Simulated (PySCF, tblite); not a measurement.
# C₆H₉ClGeN₂: geometry, infrared bands and NMR shifts

Wanted: the infrared bands and NMR shifts of C₆H₉ClGeN₂ (`[NH2][Ge@H]([Cl])[CH2]c1ccncc1`), by calculation.

The runs use tblite 0.8.0 and PySCF 2.14.0, with density-fitted response routines of our own; the level of theory stands in each step. All values are computed, except where a source is named. Atoms count from 0, in the outputs and in this text.

**1. Starting geometry**

19 atoms, charge 0, multiplicity 1; geometry from: force field or distance geometry start.

Bonds of the start (Å): N0–Ge1 1.85, Ge1–Cl2 2.16, Ge1–C3 1.95, C3–C4 1.49, C4–C5 1.40, C5–C6 1.40, C6–N7 1.35, N7–C8 1.37, C8–C9 1.41, C9–C4 1.40, N0–H10 1.04, N0–H11 1.05, Ge1–H12 1.56, C3–H13 1.12, C3–H14 1.11, C5–H15 1.10, C6–H16 1.08, C8–H17 1.08, C9–H18 1.08.

**2. Relaxing the molecule with GFN2-xTB**

The job: settings as JSON, then the geometry in Å.

```
{"job": {"kind": "relax", "xc": "GFN2-xTB", "basis": "xTB"}, "charge": 0, "multiplicity": 1}
N     -2.526500     0.184800    -1.073200
Ge    -2.126100     0.463200     0.715700
Cl    -1.535700     2.520000     1.034800
C     -0.660600    -0.713100     1.240800
C      0.551400    -0.450800     0.413200
C      1.484400     0.516900     0.796900
C      2.592700     0.782700    -0.021000
N      2.755200     0.111400    -1.183900
C      1.856700    -0.831900    -1.597100
C      0.730900    -1.122600    -0.807100
H     -1.716700     0.520000    -1.625700
H     -3.331800     0.825900    -1.295200
H     -3.370900     0.141600     1.602100
H     -0.427100    -0.556200     2.321000
H     -0.991200    -1.766400     1.131700
H      1.362800     1.065200     1.738600
H      3.322900     1.524600     0.281900
H      2.001700    -1.348900    -2.537700
H      0.018200    -1.857100    -1.143100
```

Run with:

```console
$ OMP_NUM_THREADS=1 python probes_run.py task.json out
```

This one command runs all jobs of the session in turn.

What it wrote:

```text
step      E/eV     max force
  0    -810.42019    2.535
  1    -810.59972    1.078
  2    -810.66132    0.785
  3    -810.71900    0.451
  4    -810.73278    0.345
  5    -810.74217    0.214
  6    -810.74700    0.202
  7    -810.75162    0.235
  8    -810.75611    0.208
  9    -810.75960    0.174
 10    -810.76217    0.132
 11    -810.76413    0.113
 12    -810.76588    0.115
 13    -810.76756    0.096
 14    -810.76904    0.086
 15    -810.77041    0.095
 16    -810.77176    0.106
 17    -810.77283    0.078
 18    -810.77339    0.043
 19    -810.77366    0.041
 20    -810.77388    0.045
 21    -810.77409    0.040
 22    -810.77423    0.029
 23    -810.77432    0.024
 24    -810.77439    0.028
 25    -810.77446    0.020
 26    -810.77454    0.021
 27    -810.77461    0.020
 28    -810.77469    0.026
 29    -810.77477    0.027
 30    -810.77485    0.020
 31    -810.77492    0.020
 32    -810.77498    0.022
 33    -810.77507    0.026
 34    -810.77517    0.027
 35    -810.77527    0.020
 36    -810.77534    0.019
 37    -810.77540    0.020
 38    -810.77547    0.022
 39    -810.77556    0.022
 40    -810.77566    0.024
 41    -810.77575    0.023
 42    -810.77585    0.025
 43    -810.77593    0.026
 44    -810.77601    0.018
 45    -810.77606    0.015
 46    -810.77610    0.013
 47    -810.77612    0.013
 48    -810.77614    0.015
 49    -810.77616    0.017
 50    -810.77619    0.015
 51    -810.77620    0.009
```

Along the way: (not every step is listed)

```tsv
step	energy from step 0 (eV)	largest force (eV/Å)
0	0.0000	2.5348
1	-0.1795	1.0776
2	-0.2411	0.7853
3	-0.2988	0.4515
4	-0.3126	0.3451
5	-0.3220	0.2141
6	-0.3268	0.2017
7	-0.3314	0.2349
8	-0.3359	0.2084
11	-0.3439	0.1129
14	-0.3488	0.0858
17	-0.3526	0.0777
20	-0.3537	0.0453
23	-0.3541	0.0242
26	-0.3543	0.0205
29	-0.3546	0.0268
32	-0.3548	0.0224
35	-0.3551	0.0203
38	-0.3553	0.0223
41	-0.3556	0.0230
44	-0.3558	0.0176
46	-0.3559	0.0130
47	-0.3559	0.0127
48	-0.3560	0.0148
49	-0.3560	0.0170
50	-0.3560	0.0147
51	-0.3560	0.0095
```

Close pairs (by a distance rule), those that changed most:

```tsv
bond	before (Å)	after (Å)	change (Å)
Ge1–C3	1.951	2.005	+0.054
Ge1–H12	1.562	1.517	-0.045
N7–C8	1.367	1.322	-0.044
N0–H11	1.053	1.010	-0.043
N0–Ge1	1.854	1.814	-0.040
Ge1–Cl2	2.164	2.133	-0.031
C6–N7	1.353	1.322	-0.030
C3–H13	1.116	1.089	-0.027
```

The next job starts from the end point, and lists it.

**3. Infrared spectrum with GFN2-xTB**

The job: settings as JSON, then the geometry in Å.

```
{"job": {"kind": "ir", "xc": "GFN2-xTB", "basis": "xTB"}, "charge": 0, "multiplicity": 1}
N     -2.522096     0.259880    -0.992388
Ge    -2.151075     0.500319     0.766668
Cl    -1.593755     2.520379     1.164688
C     -0.640870    -0.722222     1.262790
C      0.548844    -0.443100     0.415947
C      1.499079     0.504180     0.787458
C      2.574366     0.739789    -0.052780
N      2.755108     0.112921    -1.202999
C      1.850966    -0.782695    -1.562186
C      0.736813    -1.093669    -0.801034
H     -1.735445     0.309096    -1.625783
H     -3.277745     0.804245    -1.383815
H     -3.446859     0.221660     1.504309
H     -0.408764    -0.577169     2.317259
H     -0.988080    -1.743836     1.116619
H      1.397767     1.042510     1.718363
H      3.333187     1.467031     0.206019
H      2.032778    -1.274953    -2.509284
H      0.025977    -1.835112    -1.137315
```

What it wrote:

```text
mode    cm-1     km/mol
  1      19.1      0.44
  2      49.3      0.26
  3      57.6      0.58
  4     115.2      5.22
  5     152.8      4.53
  6     174.2      8.85
  7     186.4     31.40
  8     221.0      6.42
  9     336.3      3.25
 10     337.6      0.11
 11     346.9     32.31
 12     450.8     20.67
 13     516.3    152.46
 14     530.0    135.15
 15     559.3     14.38
 16     615.9     68.86
 17     630.0     71.11
 18     632.4     67.50
 19     665.5     57.53
 20     704.6     16.00
 21     759.1    122.85
 22     792.1    129.53
 23     798.5     12.56
 24     838.1     30.04
 25     882.9      0.35
 26     912.7      1.23
 27     924.0      0.03
 28    1010.6      5.99
 29    1069.8      8.31
 30    1099.7      3.63
 31    1120.7      1.06
 32    1156.8     46.65
 33    1204.9     14.47
 34    1237.8     27.04
 35    1273.9      0.44
 36    1289.7      0.18
 37    1385.4      7.18
 38    1433.1      3.18
 39    1472.4      1.23
 40    1485.0     37.29
 41    1560.7     11.29
 42    1580.9    159.28
 43    1859.3    432.79
 44    2982.3     20.50
 45    2988.9     12.55
 46    3051.2     32.76
 47    3055.6     29.85
 48    3071.4     37.55
 49    3079.3     35.38
 50    3417.6      3.53
 51    3444.8      0.04
```

Which atoms move in the most intense modes:

```tsv
cm⁻¹	km/mol	atoms
516	152.5	N0 20 %, H10 14 %, H12 12 %
530	135.2	N0 26 %, H11 13 %, C4 11 %, H10 11 %
616	68.9	H12 48 %, H10 11 %, C3 11 %
630	71.1	H12 39 %, C8 13 %, C5 11 %, C6 10 %
759	122.8	C3 27 %, H13 26 %, H14 26 %
792	129.5	H10 33 %, H11 27 %, H12 14 %, N0 12 %
1581	159.3	C5 21 %, C8 20 %, C9 20 %, C6 20 %
1859	432.8	H12 99 %
```

**4. Nuclear shieldings: PBE0/pcSseg-1**

The job, as its differences from that of step 3:

```diff
@@ -1,2 +1,2 @@
-{"job": {"kind": "ir", "xc": "GFN2-xTB", "basis": "xTB"}, "charge": 0, "multiplicity": 1}
+{"job": {"kind": "nmr", "xc": "PBE0", "basis": "pcSseg-1"}, "charge": 0, "multiplicity": 1}
 N     -2.522096     0.259880    -0.992388
```

Level: GIAO PBE0/pcSseg-1 NMR shielding, non-relativistic, gas phase.

What it wrote:

```text
coarse grid: 77304 points
cycle   1  E = -2879.6098734694  dE =  8.857e-01  |g| = 1.027e+00  |ddm| = 4.304e+00
cycle   2  E = -2879.5315901192  dE =  7.828e-02  |g| = 1.196e+00  |ddm| = 1.552e+00
cycle   3  E = -2879.7266474382  dE = -1.951e-01  |g| = 1.465e-01  |ddm| = 9.728e-01
cycle   4  E = -2879.7299695591  dE = -3.322e-03  |g| = 7.982e-02  |ddm| = 1.788e-01
cycle   5  E = -2879.7313216731  dE = -1.352e-03  |g| = 1.840e-02  |ddm| = 9.320e-02
cycle   6  E = -2879.7314035664  dE = -8.189e-05  |g| = 6.348e-03  |ddm| = 2.477e-02
cycle   7  E = -2879.7314124804  dE = -8.914e-06  |g| = 1.348e-03  |ddm| = 6.456e-03
final grid: 162368 points
cycle   8  E = -2879.7313501569  dE =  7.340e-08  |g| = 1.769e-03  |ddm| = 4.480e-03
cycle   9  E = -2879.7313492714  dE =  8.855e-07  |g| = 2.677e-03  |ddm| = 4.199e-03
cycle  10  E = -2879.7313508365  dE = -1.565e-06  |g| = 3.331e-04  |ddm| = 2.608e-03
cycle  11  E = -2879.7313508637  dE = -2.723e-08  |g| = 7.004e-05  |ddm| = 3.923e-04
cycle  12  E = -2879.7313508648  dE = -1.023e-09  |g| = 1.378e-05  |ddm| = 7.293e-05
cycle  13  E = -2879.7313508648  dE = -4.093e-11  |g| = 5.548e-06  |ddm| = 1.746e-05
converged SCF energy = -2879.7313508648

GIAO shielding tensors (ppm)
atom      isotropic    diamagn.    paramagn.     s11        s22        s33       span
  0 N      235.438     321.027     -85.589    218.218    237.214    250.881     32.663
  1 Ge    1295.906    2754.611   -1458.705   1167.553   1330.034   1390.130    222.577
  2 Cl     928.827    1149.724    -220.897    803.819    945.849   1036.812    232.993
  3 C      154.165     249.610     -95.444    144.799    148.473    169.224     24.425
  4 C       37.292     261.864    -224.572    -68.093     -1.384    181.353    249.446
  5 C       57.568     254.603    -197.034    -51.593     58.285    166.013    217.607
  6 C       30.445     251.162    -220.717    -79.393     25.318    145.409    224.801
  7 N      -84.748     332.420    -417.168   -398.156   -167.636    311.549    709.705
  8 C       31.154     251.387    -220.234    -78.681     27.010    145.131    223.812
  9 C       59.703     256.187    -196.484    -50.374     64.245    165.236    215.610
 10 H       30.848      35.276      -4.427     21.607     29.980     40.958     19.350
 11 H       30.859      29.412       1.447     22.795     26.280     43.502     20.707
 12 H       25.955      27.027      -1.073     18.533     20.923     38.408     19.876
 13 H       29.122      30.863      -1.741     25.396     27.036     34.934      9.537
 14 H       29.066      31.165      -2.100     24.838     27.143     35.216     10.378
 15 H       24.401      33.975      -9.575     21.121     21.870     30.211      9.091
 16 H       22.774      29.018      -6.243     18.710     22.189     27.423      8.713
 17 H       22.825      29.453      -6.628     18.744     22.337     27.393      8.649
 18 H       24.527      34.790     -10.263     21.388     21.961     30.231      8.842
```

It took 70 s on 1 thread of Arm Neoverse V2, shared host; peak memory 1.1 GiB.

The references, computed at this level on geometries of the same kind, shield at (ppm): ¹H TMS 31.72, ¹³C TMS 186.9, ¹⁵N NH3 267.7, ⁷³Ge GeMe4 1331, ³⁵Cl HCl 950. Their shielding less the atom's gives the shift. The references are single molecules in the gas phase, so shifts against H2O, NH3, PH3, H3PO4 or CFCl3 are not on the usual liquid scales and can be off by tens of ppm. Atoms listed in one row are averaged.

```tsv
atoms	environment	σ (ppm)	δ (ppm)
C6, C8	aromatic CH next to a ring nitrogen	30.8	156.1
C4	substituted aromatic carbon	37.3	149.6
C5, C9	aromatic CH	58.6	128.3
C3	sp3 CH2 bonded to Ge, on an aromatic ring	154.2	32.8
H16, H17	hydrogen on an aromatic CH next to a ring nitrogen	22.80	8.92
H15, H18	hydrogen on an aromatic CH	24.46	7.25
H12	hydrogen on a germanium bonded to C, Cl, N	25.95	5.76
H14	hydrogen on an sp3 CH2 bonded to Ge, on an aromatic ring	29.07	2.65
H13	hydrogen on an sp3 CH2 bonded to Ge, on an aromatic ring	29.12	2.59
H10, H11	hydrogen on a nitrogen bonded to Ge	30.85	0.86
N7	pyridine-type ring nitrogen	-84.7	352.5
N0	nitrogen bonded to Ge, 2 H	235.4	32.3
Ge1	germanium bonded to C, Cl, N, H	1296	35
Cl2	chlorine bonded to Ge	929	21
```

Charges from the same density, by scheme (e):

```tsv
atoms	Mulliken	IAO	Hirshfeld	ESP fit
N0	-0.66	-0.80	-0.32	-0.94
Ge1	0.80	0.92	0.42	0.67
Cl2	-0.35	-0.34	-0.18	-0.27
C3	-0.32	-0.51	-0.14	-0.75
C4	-0.23	0.04	0.01	0.76
C5, C9	-0.13	-0.20	-0.06	-0.76
C6, C8	0.18	-0.01	0.02	0.57
N7	-0.41	-0.29	-0.17	-0.74
```

Mayer bond orders: N0–Ge1 1.02, Ge1–Cl2 0.91, Ge1–C3 0.91, C3–C4 1.07, C4–C5 1.38, C5–C6 1.41, C6–N7 1.48, N7–C8 1.48, C8–C9 1.40, C9–C4 1.37.

Ring of atoms C4, C5, C6, N7, C8, C9: NICS(0) -7.2, NICS(1) -10.9, NICS(1)zz -27.6 ppm (means of both faces).

**5. Outcome**

| quantity | value |
| --- | --- |
| strongest single infrared mode (GFN2-xTB) | 1859 cm⁻¹, 433 km/mol |
| zero-point energy (GFN2-xTB) | 85.1 kcal/mol |
| ¹³C shifts against TMS (PBE0/pcSseg-1, means over atoms taken as alike) | 156.1, 149.6, 128.3, 32.8 ppm |
| ¹H shifts against TMS (PBE0/pcSseg-1, means over atoms taken as alike) | 8.92, 7.25, 5.76, 2.65, 2.59, 0.86 ppm |
| ¹⁵N shifts against NH3 (PBE0/pcSseg-1) | 352.5, 32.3 ppm |
| ⁷³Ge shifts against GeMe4 (PBE0/pcSseg-1) | 35 ppm |
| ³⁵Cl shifts against HCl (PBE0/pcSseg-1) | 21 ppm |

Relaxing lowered the energy by 0.356 eV in 51 steps; the close pair that moved most is Ge1–C3, from 1.951 to 2.005 Å. No mode is imaginary among the 51: a minimum at this level. The strongest single mode, at 1859 cm⁻¹, moves mainly H12. Unscaled tight-binding wavenumbers are off by several per cent, some by more. Its intensities can rank the bands wrongly. At PBE0/pcSseg-1: The largest span, 710 ppm, is at N7, where the paramagnetic term is -417 ppm. NICS(1)zz of -28 ppm above the planar ring from C4 marks a diatropic (aromatic) ring current. Spin-orbit coupling is left out, which matters for shieldings and couplings at and beside the heavy atoms.
